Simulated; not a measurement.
# ZrSb2S4: one candidate structure, part 3 of 3

Aim: relax ZrSb2S4 from this start, K2NiF4 type (I4/mmm, No. 139), and see where it ends.

DFT PBE, scalar-relativistic, plane waves, PAW. Earlier steps stand in the parts before.

## 4. The relaxation

input.yaml reads:

```yaml
crystal:
  lattice:
    - [-2.5448487096, 2.5448487096, 6.7647965248]
    - [2.5448487096, -2.5448487096, 6.7647965248]
    - [2.5448487096, 2.5448487096, -6.7647965248]
  atoms:
    - { symbol: Zr, position: [0.0, 0.0, 0.0] }
    - { symbol: Sb, position: [0.3634662189, 0.3634662189, 0.0] }
    - { symbol: Sb, position: [0.6365337811, 0.6365337811, 0.0] }
    - { symbol: S, position: [0.5, 0.0, 0.5] }
    - { symbol: S, position: [0.0, 0.5, 0.5] }
    - { symbol: S, position: [0.1885383785, 0.1885383785, 0.0] }
    - { symbol: S, position: [0.8114616215, 0.8114616215, 0.0] }
basis:
  ecutwfc: 420
kpoints:
  mp_grid: { grid: [10, 10, 10] }
hamiltonian:
  xc: pbe
scf:
  occupations: { method: gaussian, width: 0.1 }
output:
  forces: true
  stress: true
  eigenvalues: true
relax:
  adjacent_minimum: "off"
  f_tol: 0.01
  max_steps: 80
  cell: { stress_tol: 0.05 }
```

Started as:

```bash
$ dft run input.yaml --threads 1 --pin off --max-ram 2560MiB --backend cpu --events-out ev --progress --plain --runs-dir out
```

What it wrote:

```text
Warning: RAYON_NUM_THREADS=1 ignored (pool sized by the plan → 1); use --threads N
basis.fft_grid_basis auto: the FFT boxes are laid along the combinations [[1, 0, 1], [0, 1, 1], [0, 0, 1]] of the cell's own vectors, 5.090, 5.090 and 7.663 Å long. The dense box has 36×36×54 points. Along the cell's own vectors, as sized, it would have 54×54×54, 2.25 times as many. Of the 16 symmetry operations that the crystal satisfies within crystal.symmetry.tolerance (time reversal apart; of a slab, those that keep its plane) the dense box along the cell's own vectors carries 16, and the one as laid loses 12 of those. basis.fft_grid_basis: typed keeps the cell's own vectors: state it where this run's energies or levels are differenced outside the engine with another run's, or held beside a run that keeps those vectors.
Engine: dft, aarch64-unknown-linux-gnu
Pseudopotentials: kind: paw
Pseudopotential: Zr, paw, valence charge 12, recommended cutoff 420 eV (normal), Zr.paw
Pseudopotential: Sb, paw, valence charge 15, recommended cutoff 420 eV (normal), Sb.paw
Pseudopotential: S, paw, valence charge 6, recommended cutoff 420 eV (normal), S.paw
Functional definition: PBE
  parameter kappa = 0.804
  parameter beta = 0.06672455060314922
  exchange = pbe_x(kappa = kappa, mu = beta*pi^2/3)
  correlation = pbe_c(beta = beta)
Crystal: 7 atoms, lattice volume = 175.242 Å³
Basis set: ecut = 420 eV, 3423 PW (Γ), FFT grids on a1+a3, a2+a3, a3, exchange–correlation on 72×72×108 points (8 copies of the dense FFT grid, shifted against one another)
Bands: 40, of which v1, the nominal top of the filled ones, is band 33 counted from 1 (32 counted from 0)
Symmetry: 16 space group operations
Space group: I4/mmm (ITA 139), of the structure as read, at distance tolerance 5.6e-5 Å
k-points: 102 of 1000
Non-local potential: Zr, projectors of the file, l = 0: 3, l = 1: 2, l = 2: 2, l = 3: 2
Non-local potential: Sb, projectors of the file, l = 0: 2, l = 1: 2, l = 2: 2, l = 3: 2
Non-local potential: S, projectors of the file, l = 0: 2, l = 1: 2, l = 2: 2
PAW form: soft (Blöchl's): semilocal exchange-correlation on the pseudo side does not see the compensation charge
PAW one-centre angular grid: Zr, 590 points (default); XC on 64 Gauss nodes
PAW one-centre angular grid: Sb, 590 points (default); XC on 64 Gauss nodes
PAW one-centre angular grid: S, 110 points (default); XC on 64 Gauss nodes
Initial density: superposition of atomic densities (neutral atoms: chi_scale 0, normalization atom), corrected by the library's trained network
Initial wavefunctions: pseudopotential atomic-orbital guess
Functional: x = pbe(κ = 0.804, μ = 0.2195149727645171), c = pbe(β = 0.06672455060314922)
SCF iter   1: F=—  HF=-20763.607451 eV  |F-HF|=—  |Δ(HF+E_count)|=         —  Δρ=3.62e-3  dr2=6.17e-2  ethr=1.77e-3  ⟨swp⟩=6.3  Hψ=16743  notcnv=0
preconditioner: auto → LDOS  [metal: Δε(μ)=0.003 eV  Ē_g=7.274 eV  σ=0.100 eV  W_gap=0.02  n_scr=32 (ndim 8)  ℏωp=17.3 eV  f_vac=0.026  D(μ)=4.29/eV (n_scr^D=32)  β→1.0]
SCF iter   2: F=—  HF=-20763.596242 eV  |F-HF|=—  |Δ(HF+E_count)|=   1.12e-2  Δρ=1.51e-3  dr2=5.47e-3  ethr=9.34e-5  ⟨swp⟩=2.0  Hψ=6324  notcnv=0  defer=1
SCF iter   3: F=—  HF=-20763.595180 eV  |F-HF|=—  |Δ(HF+E_count)|=   1.06e-3  Δρ=5.47e-4  dr2=1.51e-3  ethr=8.29e-6  ⟨swp⟩=2.0  Hψ=6021  notcnv=0  defer=1
SCF iter   4: F=—  HF=-20763.594986 eV  |F-HF|=—  |Δ(HF+E_count)|=   1.94e-4  Δρ=2.61e-4  dr2=2.53e-4  ethr=2.29e-6  ⟨swp⟩=2.1  Hψ=5909  notcnv=0  defer=1
SCF iter   5: F=—  HF=-20763.594942 eV  |F-HF|=—  |Δ(HF+E_count)|=   4.43e-5  Δρ=6.23e-5  dr2=9.69e-6  ethr=3.83e-7  ⟨swp⟩=2.4  Hψ=7074  notcnv=0  defer=1
SCF iter   6: F=—  HF=-20763.595131 eV  |F-HF|=—  |Δ(HF+E_count)|=   1.89e-4  Δρ=2.03e-5  dr2=9.88e-7  ethr=1.47e-8  ⟨swp⟩=2.0  Hψ=7195  notcnv=0  defer=1
SCF iter   7: F=-20763.595131 eV  HF=-20763.595131 eV  |F-HF|=1.88e-8  |Δ(HF+E_count)|=   1.47e-7  Δρ=5.58e-6  dr2=5.16e-8  ethr=1.52e-10  ⟨swp⟩=8.5  Hψ=21590  notcnv=0
SCF 1 converged in 7 iterations: F = -20763.595131 eV  dr2 = 5.16e-8
relax step   1: F+E_penalty+E_count = -20763.59513123 eV  Δ(F+E_penalty+E_count) = +0.000e0 eV  max|allowed force component| = 3.801e-2 eV/Å  Δτ_max = 0.0000 Å  P = +0.188 GPa  Ω = 175.242 Å³  (7 SCF iters, dr2 threshold 1.00e-7 eV, accepted)
Crystal: 7 atoms, lattice volume = 175.410 Å³
Basis set: ecut = 420 eV, 3455 PW (Γ), FFT grids on a1+a3, a2+a3, a3, exchange–correlation on 72×72×108 points (8 copies of the dense FFT grid, shifted against one another)
Initial density: handed on by an earlier stage of this run
Initial wavefunctions: those handed on with the density
iter 1 solved again at ethr=6.93e-6 eV; its pass at ethr=3.10e-3 eV (dr2=4.58e-3 eV) is discarded
SCF iter   1: F=—  HF=-20763.594691 eV  |F-HF|=—  |Δ(HF+E_count)|=         —  Δρ=1.34e-3  dr2=4.74e-3  ethr=6.93e-6  ⟨swp⟩=2.2  Hψ=19860  notcnv=0
preconditioner: auto → LDOS  [metal: Δε(μ)=0.008 eV  Ē_g=7.283 eV  σ=0.100 eV  W_gap=0.04  n_scr=32 (ndim 8)  ℏωp=17.3 eV  f_vac=0.029  D(μ)=4.17/eV (n_scr^D=32)  β→1.0]
SCF iter   2: F=—  HF=-20763.594079 eV  |F-HF|=—  |Δ(HF+E_count)|=   6.12e-4  Δρ=3.35e-4  dr2=3.44e-4  ethr=6.93e-6  ⟨swp⟩=2.0  Hψ=5499  notcnv=0
SCF iter   3: F=—  HF=-20763.594076 eV  |F-HF|=—  |Δ(HF+E_count)|=   3.69e-6  Δρ=1.77e-4  dr2=1.35e-4  ethr=5.21e-7  ⟨swp⟩=2.0  Hψ=7381  notcnv=0
SCF iter   4: F=—  HF=-20763.594042 eV  |F-HF|=—  |Δ(HF+E_count)|=   3.37e-5  Δρ=4.81e-5  dr2=8.55e-6  ethr=2.04e-7  ⟨swp⟩=2.0  Hψ=5558  notcnv=0
SCF iter   5: F=—  HF=-20763.594262 eV  |F-HF|=—  |Δ(HF+E_count)|=   2.20e-4  Δρ=1.58e-5  dr2=7.45e-7  ethr=1.30e-8  ⟨swp⟩=2.2  Hψ=6216  notcnv=0
SCF iter   6: F=-20763.594262 eV  HF=-20763.594262 eV  |F-HF|=8.36e-9  |Δ(HF+E_count)|=   3.57e-8  Δρ=3.25e-6  dr2=2.02e-8  ethr=1.55e-10  ⟨swp⟩=7.0  Hψ=19391  notcnv=0
SCF 2 converged in 6 iterations: F = -20763.594262 eV  dr2 = 2.02e-8
relax step   2: F+E_penalty+E_count = -20763.59426198 eV  Δ(F+E_penalty+E_count) = +8.693e-4 eV  max|allowed force component| = 8.795e-2 eV/Å  Δτ_max = 0.0317 Å  P = -0.024 GPa  Ω = 175.410 Å³  energy of the carried Pulay correction = -2.175e-5 eV  (6 SCF iters, dr2 threshold 1.02e-7 eV, rejected (line search))
Crystal: 7 atoms, lattice volume = 175.627 Å³
Basis set: ecut = 420 eV, 3463 PW (Γ), FFT grids on a1+a3, a2+a3, a3, exchange–correlation on 72×72×108 points (8 copies of the dense FFT grid, shifted against one another)
iter 1 solved again at ethr=1.86e-6 eV; its pass at ethr=3.10e-3 eV (dr2=1.23e-3 eV) is discarded
SCF iter   1: F=—  HF=-20763.595948 eV  |F-HF|=—  |Δ(HF+E_count)|=         —  Δρ=7.98e-4  dr2=1.25e-3  ethr=1.86e-6  ⟨swp⟩=2.6  Hψ=19875  notcnv=0
preconditioner: auto → LDOS  [metal: Δε(μ)=0.004 eV  Ē_g=7.270 eV  σ=0.100 eV  W_gap=0.02  n_scr=32 (ndim 8)  ℏωp=17.3 eV  f_vac=0.028  D(μ)=4.26/eV (n_scr^D=32)  β→1.0]
SCF iter   2: F=—  HF=-20763.595796 eV  |F-HF|=—  |Δ(HF+E_count)|=   1.52e-4  Δρ=1.95e-4  dr2=1.00e-4  ethr=1.86e-6  ⟨swp⟩=2.0  Hψ=5616  notcnv=0
SCF iter   3: F=—  HF=-20763.595800 eV  |F-HF|=—  |Δ(HF+E_count)|=   4.28e-6  Δρ=1.15e-4  dr2=5.08e-5  ethr=1.52e-7  ⟨swp⟩=2.0  Hψ=7377  notcnv=0
SCF iter   4: F=—  HF=-20763.595867 eV  |F-HF|=—  |Δ(HF+E_count)|=   6.66e-5  Δρ=3.67e-5  dr2=4.58e-6  ethr=7.69e-8  ⟨swp⟩=2.1  Hψ=5662  notcnv=0
SCF iter   5: F=—  HF=-20763.595991 eV  |F-HF|=—  |Δ(HF+E_count)|=   1.24e-4  Δρ=1.13e-5  dr2=4.00e-7  ethr=6.94e-9  ⟨swp⟩=2.1  Hψ=5905  notcnv=0
SCF iter   6: F=—  HF=-20763.595991 eV  |F-HF|=—  |Δ(HF+E_count)|=   6.39e-8  Δρ=2.00e-6  dr2=1.05e-8  ethr=6.05e-10  ⟨swp⟩=2.0  Hψ=7355  notcnv=0
SCF iter   7: F=—  HF=-20763.595991 eV  |F-HF|=—  |Δ(HF+E_count)|=  6.48e-10  Δρ=5.40e-7  dr2=1.10e-9  ethr=1.59e-11  ⟨swp⟩=2.0  Hψ=6010  notcnv=0
SCF iter   8: F=-20763.595991 eV  HF=-20763.595991 eV  |F-HF|=2.18e-11  |Δ(HF+E_count)|=  5.82e-11  Δρ=2.03e-7  dr2=5.21e-11  ethr=1.00e-12  ⟨swp⟩=3.6  Hψ=18341  notcnv=0
SCF 3 converged in 8 iterations: F = -20763.595991 eV  dr2 = 5.21e-11
relax step   3: F+E_penalty+E_count = -20763.59599120 eV  Δ(F+E_penalty+E_count) = -8.600e-4 eV  max|allowed force component| = 9.061e-3 eV/Å  Δτ_max = 0.0122 Å  P = -0.000 GPa  Ω = 175.627 Å³  energy of the carried Pulay correction = -4.993e-5 eV  (8 SCF iters, accepted)
Crystal: 7 atoms, lattice volume = 175.699 Å³
iter 1 solved again at ethr=2.68e-8 eV; its pass at ethr=3.10e-3 eV (dr2=1.77e-5 eV) is discarded
SCF iter   1: F=—  HF=-20763.595967 eV  |F-HF|=—  |Δ(HF+E_count)|=         —  Δρ=7.31e-5  dr2=2.10e-5  ethr=2.68e-8  ⟨swp⟩=3.0  Hψ=22418  notcnv=0
preconditioner: auto → LDOS  [metal: Δε(μ)=0.001 eV  Ē_g=7.271 eV  σ=0.100 eV  W_gap=0.01  n_scr=32 (ndim 8)  ℏωp=17.3 eV  f_vac=0.028  D(μ)=4.27/eV (n_scr^D=32)  β→1.0]
SCF iter   2: F=—  HF=-20763.596041 eV  |F-HF|=—  |Δ(HF+E_count)|=   7.46e-5  Δρ=2.59e-5  dr2=1.76e-6  ethr=2.68e-8  ⟨swp⟩=2.0  Hψ=6339  notcnv=0
SCF iter   3: F=—  HF=-20763.596041 eV  |F-HF|=—  |Δ(HF+E_count)|=   3.46e-7  Δρ=1.29e-5  dr2=4.78e-7  ethr=2.67e-9  ⟨swp⟩=2.0  Hψ=7467  notcnv=0
SCF iter   4: F=-20763.596041 eV  HF=-20763.596041 eV  |F-HF|=1.66e-8  |Δ(HF+E_count)|=   1.37e-7  Δρ=2.34e-6  dr2=2.50e-8  ethr=4.43e-11  ⟨swp⟩=4.0  Hψ=18633  notcnv=0
SCF 4 converged in 4 iterations: F = -20763.596041 eV  dr2 = 2.50e-8
relax step   4: F+E_penalty+E_count = -20763.59604080 eV  Δ(F+E_penalty+E_count) = -4.960e-5 eV  max|allowed force component| = 9.584e-3 eV/Å  Δτ_max = 0.0011 Å  P = -0.019 GPa  Ω = 175.699 Å³  energy of the carried Pulay correction = -5.930e-5 eV  (4 SCF iters, dr2 threshold 2.92e-8 eV, accepted)
Crystal: 7 atoms, lattice volume = 175.709 Å³
iter 1 solved again at ethr=1.52e-8 eV; its pass at ethr=3.10e-3 eV (dr2=1.00e-5 eV) is discarded
SCF iter   1: F=—  HF=-20763.595996 eV  |F-HF|=—  |Δ(HF+E_count)|=         —  Δρ=7.53e-5  dr2=1.41e-5  ethr=1.52e-8  ⟨swp⟩=3.0  Hψ=21380  notcnv=0
preconditioner: auto → LDOS  [metal: Δε(μ)=0.003 eV  Ē_g=7.272 eV  σ=0.100 eV  W_gap=0.02  n_scr=32 (ndim 8)  ℏωp=17.3 eV  f_vac=0.028  D(μ)=4.27/eV (n_scr^D=32)  β→1.0]
SCF iter   2: F=—  HF=-20763.596072 eV  |F-HF|=—  |Δ(HF+E_count)|=   7.67e-5  Δρ=4.31e-5  dr2=6.15e-6  ethr=1.52e-8  ⟨swp⟩=2.0  Hψ=7475  notcnv=0
SCF iter   3: F=—  HF=-20763.596071 eV  |F-HF|=—  |Δ(HF+E_count)|=   1.54e-6  Δρ=1.19e-5  dr2=4.16e-7  ethr=9.32e-9  ⟨swp⟩=2.0  Hψ=7353  notcnv=0
SCF iter   4: F=-20763.596071 eV  HF=-20763.596071 eV  |F-HF|=3.80e-9  |Δ(HF+E_count)|=   9.53e-8  Δρ=2.49e-6  dr2=1.59e-8  ethr=3.33e-11  ⟨swp⟩=4.0  Hψ=18633  notcnv=0
SCF 5 converged in 4 iterations: F = -20763.596071 eV  dr2 = 1.59e-8
relax step   5: F+E_penalty+E_count = -20763.59607070 eV  Δ(F+E_penalty+E_count) = -2.990e-5 eV  max|allowed force component| = 6.701e-3 eV/Å  Δτ_max = 0.0011 Å  P = -0.011 GPa  Ω = 175.709 Å³  energy of the carried Pulay correction = -6.065e-5 eV  (4 SCF iters, dr2 threshold 2.20e-8 eV, accepted)
Initial wavefunctions: pseudopotential atomic-orbital guess (no wavefunctions were taken with the density)
iter 1 solved again at ethr=1.34e-7 eV; its pass at ethr=3.10e-3 eV (dr2=8.85e-5 eV) is discarded
SCF iter   1: F=—  HF=-20763.595927 eV  |F-HF|=—  |Δ(HF+E_count)|=         —  Δρ=5.26e-6  dr2=2.00e-8  ethr=1.34e-7  ⟨swp⟩=3.0  Hψ=29075  notcnv=0
eigensolver tolerance schedule: the retry pair's looser diagonalisation over-reported the residual by 4430.80 of it (diagonalisation noise at 0.24 of the residual, at the tolerance the schedule requests for it); recorded, not acted on — ethr = c·dr2/N_el stays at c = 1.0e-1
preconditioner: auto → LDOS  [metal: Δε(μ)=0.003 eV  Ē_g=7.272 eV  σ=0.100 eV  W_gap=0.02  n_scr=32 (ndim 8)  ℏωp=17.3 eV  f_vac=0.028  D(μ)=4.26/eV (n_scr^D=32)  β→1.0]
SCF iter   2: F=—  HF=-20763.596132 eV  |F-HF|=—  |Δ(HF+E_count)|=   2.05e-4  Δρ=1.45e-6  dr2=4.35e-9  ethr=3.03e-11  ⟨swp⟩=2.8  Hψ=8060  notcnv=0
SCF iter   3: F=—  HF=-20763.596132 eV  |F-HF|=—  |Δ(HF+E_count)|=  8.73e-11  Δρ=6.54e-7  dr2=9.81e-10  ethr=6.58e-12  ⟨swp⟩=2.0  Hψ=7363  notcnv=0
SCF iter   4: F=—  HF=-20763.596132 eV  |F-HF|=—  |Δ(HF+E_count)|=  2.55e-10  Δρ=2.32e-7  dr2=1.09e-10  ethr=1.49e-12  ⟨swp⟩=2.0  Hψ=7315  notcnv=0
SCF iter   5: F=-20763.596132 eV  HF=-20763.596132 eV  |F-HF|=2.18e-11  |Δ(HF+E_count)|=  1.46e-11  Δρ=7.10e-8  dr2=9.87e-12  ethr=1.00e-12  ⟨swp⟩=6.1  Hψ=16068  notcnv=0
SCF 6 converged in 5 iterations: F = -20763.596132 eV  dr2 = 9.87e-12
relax step   6: F+E_penalty+E_count = -20763.59613169 eV  Δ(F+E_penalty+E_count) = -6.099e-5 eV  max|allowed force component| = 6.703e-3 eV/Å  Δτ_max = 0.0000 Å  P = -0.011 GPa  Ω = 175.709 Å³  stress off target by 2.99e-2 GPa  SCF on the basis re-selected at this cell (its energy is not comparable with the rows above)  (5 SCF iters)
basis re-selected at this cell: Δ(F+E_penalty+E_count) = -6.099e-5 eV, ΔP = -0.000 GPa vs the last step (what re-selecting the basis moved, of the pressure what is left beyond the Pulay correction that the steps carried, after the strain that the cell walked since its last selection, with what the two solves' SCF thresholds leave and, on support functions, any second-order correction that the steps lacked; it is no measure of the basis error at this ecutwfc). This SCF's stress stands 2.99e-2 GPa from its target on what of the cell is left free (relax.cell.stress_tol is 5.00e-2 GPa) and its largest allowed force component is 6.70e-3 eV/Å (relax.f_tol is 1.00e-2 eV/Å): within both
SCF converged after 5 iterations
Free energy (F): -20763.596132 eV
Harris-Foulkes:  -20763.596132 eV  (|F-HF|=2.18e-11)
Internal energy: -20763.574808 eV  (E = F + TS)
E sigma→0 (E₀):  -20763.585470 eV
Entropy (-TS):   -0.021323 eV (-3.046 meV/atom)
Fermi energy:    7.978916 eV
--- Per-component energies (eV) ---
  E_band       = -566.755183
  E_kinetic    = 1168.788402
  E_local      = -4936.449610  (includes V_loc(G=0)·N_el)
  E_nonlocal   = 914.383041
  E_hartree    = 2049.355252
  E_xc         = -825.028251
  E_vxc        = -730.230005  (∫ρ·V_xc dr)
  E_paw        = -14501.805398  (= ΣΔE_a)
  E_vpaw       = -1081.957450  (= ΣTr[D̂ρ^β])
  E_aug_tail   = 0.000027  (compensation charges beyond the density's cutoff)
  E_ewald      = -4632.818271
  E_smearing   = -0.021323  (= −TS)
  E_closure    = 0.000000  (closes the sum)
  Σ components = -20763.596132   (vs F -20763.596132, Δ=0.00e0)
--- Forces (eV/Å), atoms counted from 1 ---
  atom   1  Zr    -0.00000000     0.00000000     0.00000000
  atom   2  Sb    -0.00000000     0.00000000    -0.00670333
  atom   3  Sb    -0.00000000     0.00000000     0.00670333
  atom   4  S      0.00000000     0.00000000    -0.00000000
  atom   5  S     -0.00000000     0.00000000    -0.00000000
  atom   6  S     -0.00000000    -0.00000000     0.00622178
  atom   7  S      0.00000000     0.00000000    -0.00622178
  max |Σ_I F_I| component: 6.94e-18 eV/Å
--- Stress (GPa, compression-positive) ---
       -0.001526       0.000000      -0.000000
        0.000000      -0.001526       0.000000
        0.000000       0.000000      -0.029854
  P = ⅓ Tr σ = -0.0110 GPa (-0.110 kbar)
--- Band table (eV; the first three rows and the last of 102) ---
  k-point 0: bands = ["-42.1255", "-21.9404", "-21.9274", "-21.8849", "-21.8849", "-21.8815", "-21.8815", "-21.8716", "-21.8708", "-21.8707", "-21.8703", "-20.2019", "-20.1655", "-20.1655", "-6.2808", "-5.1962", "-4.9099", "-4.7996", "-1.5156", "-0.5416", "3.0763", "3.1949", "3.1949", "3.9760", "3.9760", "4.5609", "5.2836", "5.3602", "5.3602", "6.0696", "6.4356", "6.4356", "7.5218", "8.4353", "8.4353", "8.5263", "8.9520", "8.9520", "9.1674", "9.1674"]
  k-point 1: bands = ["-42.1255", "-21.9404", "-21.9273", "-21.8849", "-21.8849", "-21.8815", "-21.8814", "-21.8716", "-21.8708", "-21.8706", "-21.8703", "-20.2019", "-20.1671", "-20.1671", "-6.2068", "-5.1647", "-4.9062", "-4.8349", "-1.4664", "-0.6804", "2.7698", "3.2824", "3.5170", "3.7302", "4.1412", "4.5474", "4.9638", "5.2346", "5.4694", "5.8237", "6.1967", "6.3428", "7.8688", "8.4644", "8.5151", "8.5468", "8.9287", "9.0300", "9.1015", "9.1953"]
  k-point 2: bands = ["-42.1254", "-21.9405", "-21.9272", "-21.8852", "-21.8849", "-21.8816", "-21.8813", "-21.8716", "-21.8709", "-21.8705", "-21.8701", "-20.2017", "-20.1714", "-20.1713", "-6.0005", "-5.0811", "-4.9254", "-4.8953", "-1.3202", "-1.0160", "2.4474", "3.2895", "3.4485", "3.5694", "4.2714", "4.4685", "4.8086", "5.0284", "5.2409", "5.6939", "5.7164", "6.2301", "8.2663", "8.5346", "8.5646", "8.7038", "8.7422", "9.0703", "9.5556", "9.8082"]
  k-point 101: bands = ["-42.1255", "-21.9411", "-21.9266", "-21.8856", "-21.8856", "-21.8808", "-21.8808", "-21.8712", "-21.8711", "-21.8709", "-21.8701", "-20.2021", "-20.1655", "-20.1655", "-5.9416", "-5.5765", "-4.9751", "-4.9104", "-1.0764", "-0.4099", "2.8944", "2.8944", "3.0451", "3.4518", "5.1628", "5.1628", "5.3252", "5.3519", "5.3519", "5.5320", "5.5320", "7.0501", "7.1358", "7.1358", "7.5302", "8.1925", "9.5824", "9.5824", "9.6056", "10.3619"]
--- Relaxed structure (5 steps of the walk, 4 accepted, 1 SCFs on fresh bases) ---
  F+E_penalty+E_count = -20763.59613169 eV   max|allowed force component| = 6.703e-3 eV/Å   (the final SCF, on the basis selected at the relaxed cell)
  cell:  # Å, volume = 175.7094 Å³
    - [-2.551639431786702, 2.551639431786702, 6.746778194126475]
    - [2.551639431786702, -2.551639431786702, 6.746778194126475]
    - [2.551639431786702, 2.551639431786702, -6.746778194126475]
  atoms:
    - { symbol: Zr, position: [-2.518547697336723e-20, -2.5185476973367176e-20, 2.952009068358975e-35] }
    - { symbol: Sb, position: [0.36452783798004096, 0.36452783798004096, 1.332620983265433e-35] }
    - { symbol: Sb, position: [0.6354721620199592, 0.6354721620199592, 1.9539510075191935e-35] }
    - { symbol: S, position: [0.5, -2.5185476973367164e-20, 0.5] }
    - { symbol: S, position: [-2.518547697336721e-20, 0.5, 0.5] }
    - { symbol: S, position: [0.18907366006713522, 0.18907366006713522, 2.8303150295679864e-36] }
    - { symbol: S, position: [0.8109263399328648, 0.8109263399328648, -8.11189279961255e-35] }
```

Run time: 3.9 min. Hardware: 1 thread of Arm Neoverse V1, shared host; peak memory 0.79 GiB.

Step by step:

```
step  energy from step 1 (eV/cell)  largest force component (eV/Å)  pressure (GPa)  volume (Å³)
   1                        0.0000                          0.0380            0.19       175.24
   2                        0.0009                          0.0880           -0.02       175.41
   3                       -0.0009                          0.0091            0.00       175.63
   4                       -0.0009                          0.0096           -0.02       175.70
   5                       -0.0009                          0.0067           -0.01       175.71
   6                       -0.0010                          0.0067           -0.01       175.71
```

Step 1 is the start. Step 6 repeats the geometry before it on a plane-wave basis chosen anew for that cell, so its energy need not be comparable with the rows above. Step 2 was tried and not accepted.

Lengths and angles in the start's conventional setting:

|  | before | after | change |
| --- | --- | --- | --- |
| a (Å) | 5.090 | 5.103 | +0.3 % |
| b (Å) | 5.090 | 5.103 | +0.3 % |
| c (Å) | 13.530 | 13.494 | -0.3 % |
| volume (Å³/atom) | 25.03 | 25.10 | +0.3 % |
| shortest distance (Å) | 2.367 | 2.368 | 0.0 % |
| space group (0.01 Å) | I4/mmm | I4/mmm | same |

Forces and stress were held to the start's 16 operations: a distortion of lower symmetry was not tested.

## 5. Results

The summary covers parts 1 to 3. Changes of volume or cell count from the first structure of part 1.

Formation energies count from the elements, computed with the same settings in runs not shown here.

| quantity | value |
| --- | --- |
| cell (conventional) | a = 5.103 Å, b = 5.103 Å, c = 13.494 Å, α = 90.00°, β = 90.00°, γ = 90.00° |
| space group | I4/mmm (No. 139) |
| volume | 25.10 Å³/atom |
| gap on the mesh | none (metal) |
| formation energy from the elements | -0.362 eV/atom |

In words: The space group stayed I4/mmm, and from the first guess the volume went from 21.25 to 25.10 Å³/atom. With -0.36 eV/atom it lies under the elements, which doesn't yet make it stable against other compounds of them. Spin-orbit coupling is left out for Sb.
